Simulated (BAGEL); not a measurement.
**singlet SnSiH4OF+, step by step**

Wanted: a single-point energy (singlet SnSiH4OF+, HF/x2c-SVPall), then a single-point energy (doublet SnSiH4OF, NEVPT2(3,3)/x2c-SVPall) of FH4OSiSn. 

The calculation is run with BAGEL 1.2.2.

## Step 1: Starting point

SnSiH4OF+ has 8 atoms, charge +1, and is taken as a singlet. SMILES of the parent species: `[F][SnH][O][SiH3]`. The Si4–H7 distance was set to 3.418 Å, away from the relaxed value. That shape belongs to the parent species and isn't relaxed for this state. At this shape a bond of the SMILES string is far longer than usual.

Bond lengths: F1–Sn2 1.929 Å, Sn2–O3 1.951 Å, O3–Si4 1.640 Å, Sn2–H5 1.742 Å, Si4–H6 1.486 Å, Si4–H8 1.489 Å. Angles: F1–Sn2–O3 102.1°, Sn2–O3–Si4 137.7°, F1–Sn2–H5 106.1°, O3–Sn2–H5 105.6°, O3–Si4–H6 108.6°, O3–Si4–H8 111.0°, H6–Si4–H8 108.8°.

## Step 2: A single-point energy at HF/x2c-SVPall (DKH2, density fitting with AutoAux) (run 1)

File calc.json:

```json
{ "bagel" : [

{
  "title" : "molecule",
  "basis" : "x2c-svpall.json",
  "df_basis" : "x2c-svpall-autoaux.json",
  "angstrom" : true,
  "dkh" : true,
  "geometry" : [
    { "atom" : "F", "xyz" : [   -0.123978,    2.873897,    0.543583 ] },
    { "atom" : "Sn", "xyz" : [    1.062622,    3.016697,   -0.970217 ] },
    { "atom" : "O", "xyz" : [    1.693322,    1.181497,   -1.171117 ] },
    { "atom" : "Si", "xyz" : [    2.197122,   -0.040503,   -0.199817 ] },
    { "atom" : "H", "xyz" : [    0.047622,    3.318497,   -2.353817 ] },
    { "atom" : "H", "xyz" : [    3.212422,   -0.839903,   -0.933417 ] },
    { "atom" : "H", "xyz" : [   -0.427200,   -2.061300,    0.643600 ] },
    { "atom" : "H", "xyz" : [    2.813622,    0.489297,    1.048283 ] }
  ]
},
{
  "title" : "hf",
  "charge" : 1
},
{
  "title" : "print",
  "file" : "orbitals.molden",
  "orbitals" : true
}

]}
```

The basis set x2c-SVPall is read from a file made from the Basis Set Exchange's data (not shown).

Launch:

```console
$ BAGEL_NUM_THREADS=1 BAGEL calc.json > calc.out
```

The program printed:

```text
* using 1 threads per process

  ===============================================================
  ===============================================================

  *** Geometry ***

  { "atom" : "F", "xyz" : [     -0.234284,      5.430878,      1.027223 ] },
  { "atom" : "Sn", "xyz" : [      2.008065,      5.700731,     -1.833444 ] },
  { "atom" : "O", "xyz" : [      3.199915,      2.232706,     -2.213090 ] },
  { "atom" : "Si", "xyz" : [      4.151959,     -0.076540,     -0.377599 ] },
  { "atom" : "H", "xyz" : [      0.089993,      6.271050,     -4.448069 ] },
  { "atom" : "H", "xyz" : [      6.070598,     -1.587187,     -1.763902 ] },
  { "atom" : "H", "xyz" : [     -0.807291,     -3.895292,      1.216228 ] },
  { "atom" : "H", "xyz" : [      5.316975,      0.924637,      1.980968 ] },

  Number of auxiliary basis functions:      828

  Since a DF basis is specified, we compute 2- and 3-index integrals:
    o Being stored without compression. Storage requirement is 0.069 GB

  Number of basis functions:      102
  Number of electrons      :       85

    * METHOD: MOLECULE                             0.77

  *** RHF ***

  === Nuclear Repulsion ===
   466.9788195174

      * DIIS with orbital gradients will be used.

  === RHF iteration (x2c-svpall.json) ===
      0      -6636.66130318          0.01848858           0.38
      1      -6636.59376315          0.01729868           0.37
      2      -6636.97054788          0.00588201           0.37
      3      -6637.04284942          0.00159765           0.38
      4      -6637.04824102          0.00091827           0.37
      5      -6637.04984160          0.00040667           0.38
      6      -6637.05016778          0.00027682           0.37
      7      -6637.05030546          0.00013789           0.38
      8      -6637.05035101          0.00003862           0.36
      9      -6637.05035393          0.00001795           0.36
     10      -6637.05035443          0.00001004           0.36
     11      -6637.05035472          0.00000348           0.36
     12      -6637.05035475          0.00000166           0.37
     13      -6637.05035476          0.00000076           0.37
     14      -6637.05035476          0.00000033           0.36
     15      -6637.05035476          0.00000012           0.36
     16      -6637.05035476          0.00000009           0.36
     17      -6637.05035476          0.00000003           0.36
     18      -6637.05035476          0.00000001           0.36
     19      -6637.05035476          0.00000001           0.36
    * SCF iteration converged.

    * Permanent dipole moment:
           (   -1.237705,     0.114384,     0.465514) a.u.

    * METHOD: HF                                   8.18

    * METHOD: PRINT                                0.03

  ===============================================================
```

It took 9.3 s on 1 thread of Arm Neoverse V1, shared host; peak memory 0.28 GiB.

## Step 3: Doublet neutral SnSiH4OF: a single-point energy at NEVPT2(3,3)/x2c-SVPall (DKH2, density fitting with AutoAux) (run 2)

File job.json:

```json
{ "bagel" : [

{
  "title" : "molecule",
  "basis" : "x2c-svpall.json",
  "df_basis" : "x2c-svpall-autoaux.json",
  "angstrom" : true,
  "dkh" : true,
  "geometry" : [
    { "atom" : "F", "xyz" : [   -0.123978,    2.873897,    0.543583 ] },
    { "atom" : "Sn", "xyz" : [    1.062622,    3.016697,   -0.970217 ] },
    { "atom" : "O", "xyz" : [    1.693322,    1.181497,   -1.171117 ] },
    { "atom" : "Si", "xyz" : [    2.197122,   -0.040503,   -0.199817 ] },
    { "atom" : "H", "xyz" : [    0.047622,    3.318497,   -2.353817 ] },
    { "atom" : "H", "xyz" : [    3.212422,   -0.839903,   -0.933417 ] },
    { "atom" : "H", "xyz" : [   -0.427200,   -2.061300,    0.643600 ] },
    { "atom" : "H", "xyz" : [    2.813622,    0.489297,    1.048283 ] }
  ]
},
{ "title" : "hf", "charge" : 1 },
{ "title" : "casscf", "nstate" : 1, "nact" : 3, "nclosed" : 41, "nspin" : 1, "active" : [42, 43, 44], "maxiter" : 200, "natocc" : true },
{
  "title" : "nevpt2",
  "nstate" : 1,
  "nact" : 3,
  "nclosed" : 41,
  "nspin" : 1,
  "active" : [42, 43, 44],
  "maxiter" : 200,
  "natocc" : true,
  "ncore" : 25
},
{ "title" : "print", "file" : "orbitals.molden", "orbitals" : true }

]}
```

The basis set x2c-SVPall is read from a file made from the Basis Set Exchange's data (not shown).

Launch:

```console
$ BAGEL_NUM_THREADS=1 BAGEL job.json > job.out
```

The program printed:

```text
* using 1 threads per process

  ===============================================================
  ===============================================================

  *** Geometry ***

  { "atom" : "F", "xyz" : [     -0.234284,      5.430878,      1.027223 ] },
  { "atom" : "Sn", "xyz" : [      2.008065,      5.700731,     -1.833444 ] },
  { "atom" : "O", "xyz" : [      3.199915,      2.232706,     -2.213090 ] },
  { "atom" : "Si", "xyz" : [      4.151959,     -0.076540,     -0.377599 ] },
  { "atom" : "H", "xyz" : [      0.089993,      6.271050,     -4.448069 ] },
  { "atom" : "H", "xyz" : [      6.070598,     -1.587187,     -1.763902 ] },
  { "atom" : "H", "xyz" : [     -0.807291,     -3.895292,      1.216228 ] },
  { "atom" : "H", "xyz" : [      5.316975,      0.924637,      1.980968 ] },

  Number of auxiliary basis functions:      828

  Since a DF basis is specified, we compute 2- and 3-index integrals:
    o Being stored without compression. Storage requirement is 0.069 GB

  Number of basis functions:      102
  Number of electrons      :       85

    * METHOD: MOLECULE                             0.77

  *** RHF ***

  === Nuclear Repulsion ===
   466.9788195174

      * DIIS with orbital gradients will be used.

  === RHF iteration (x2c-svpall.json) ===
      0      -6636.66130318          0.01848858           0.38
      1      -6636.59376315          0.01729868           0.37
      2      -6636.97054788          0.00588201           0.37
      3      -6637.04284942          0.00159765           0.35
      4      -6637.04824102          0.00091827           0.35
      5      -6637.04984160          0.00040667           0.38
      6      -6637.05016778          0.00027682           0.39
      7      -6637.05030546          0.00013789           0.40
      8      -6637.05035101          0.00003862           0.39
      9      -6637.05035393          0.00001795           0.39
     10      -6637.05035443          0.00001004           0.40
     11      -6637.05035472          0.00000348           0.39
     12      -6637.05035475          0.00000166           0.38
     13      -6637.05035476          0.00000076           0.39
     14      -6637.05035476          0.00000033           0.38
     15      -6637.05035476          0.00000012           0.39
     16      -6637.05035476          0.00000009           0.39
     17      -6637.05035476          0.00000003           0.37
     18      -6637.05035476          0.00000001           0.38
     19      -6637.05035476          0.00000001           0.37
    * SCF iteration converged.

    * Permanent dipole moment:
           (   -1.237705,     0.114384,     0.465514) a.u.

    * METHOD: HF                                   8.50

  ---------------------------
      CASSCF calculation
  ---------------------------

    ==== Active orbitals : =====
         Orbital 42
         Orbital 43
         Orbital 44
    ============================

    * nstate   :      1
    * nclosed  :     41
    * nact     :      3
    * nvirt    :     58
  === CASSCF iteration (x2c-svpall.json) ===

    * Using the second-order algorithm

      0  0     -6637.44763076     6.71e-03      0.10

      1  0     -6637.47974966     4.69e-04      1.75

      2  0     -6637.47996203     1.10e-04      1.79

      3  0     -6637.47997324     3.10e-05      1.73

      4  0     -6637.47997413     8.73e-06      1.68

      5  0     -6637.47997420     2.46e-06      1.75

      6  0     -6637.47997421     6.93e-07      1.67

      7  0     -6637.47997421     1.95e-07      1.70

      8  0     -6637.47997421     5.50e-08      1.45

      9  0     -6637.47997421     1.55e-08      1.39

     10  0     -6637.47997421     4.36e-09      1.28

    * Second-order optimization converged. *

     guess   0:   closed 1..                  open .1.

  === FCI iteration ===

      0  0     -6637.37051797     5.65e-02      0.00
      1  0     -6637.47166630     1.72e-02      0.00
      2  0     -6637.47978603     3.07e-03      0.00
      3  0     -6637.47996832     3.50e-04      0.00
      4  0     -6637.47997206     1.15e-04      0.00
      5  0     -6637.47997279     7.21e-05      0.00
      6  0     -6637.47997384     9.09e-05      0.00
      7  0 *   -6637.47997421     7.75e-16      0.00

     * ci vector, state   0, <S^2> = 0.7500
       2a.    -0.8354688467
       .a2    -0.5345395098
       .2a     0.0720558024
       a.2     0.0617860788

    * METHOD: CASSCF                              17.31

    * freezing 25 orbitals

  === DF-NEVPT2 calculation ===

    * 3-index integral transformation done
    * assembly done

      NEVPT2 correlation energy:   -0.5832745651      0.33

          (+0)     -0.4812688398
          (+0)'    -0.0357447487
          (+1)     -0.0235883618
          (+1)'    -0.0058188428
          (+2)     -0.0002105651
          (-1)     -0.0332768098
          (-1)'    -0.0028029646
          (-2)     -0.0005634324

      NEVPT2 total energy:       -6638.0632487720

    * METHOD: NEVPT2                               0.89

    * METHOD: PRINT                                0.03

  ===============================================================
```

Wall time 28 s (1 thread of Arm Neoverse V1, shared host); peak memory 0.3 GiB.

## Step 4: What came out

| quantity | value |
| --- | --- |
| run 1, HF/x2c-SVPall: total energy | -6637.05035 Eh |
| run 1, HF/x2c-SVPall: HOMO energy | -11.69 eV |
| run 1, HF/x2c-SVPall: LUMO energy | -8.37 eV |
| run 1, HF/x2c-SVPall: HOMO–LUMO gap | 3.32 eV |
| doublet neutral SnSiH4OF: total energy | -6638.06325 Eh |
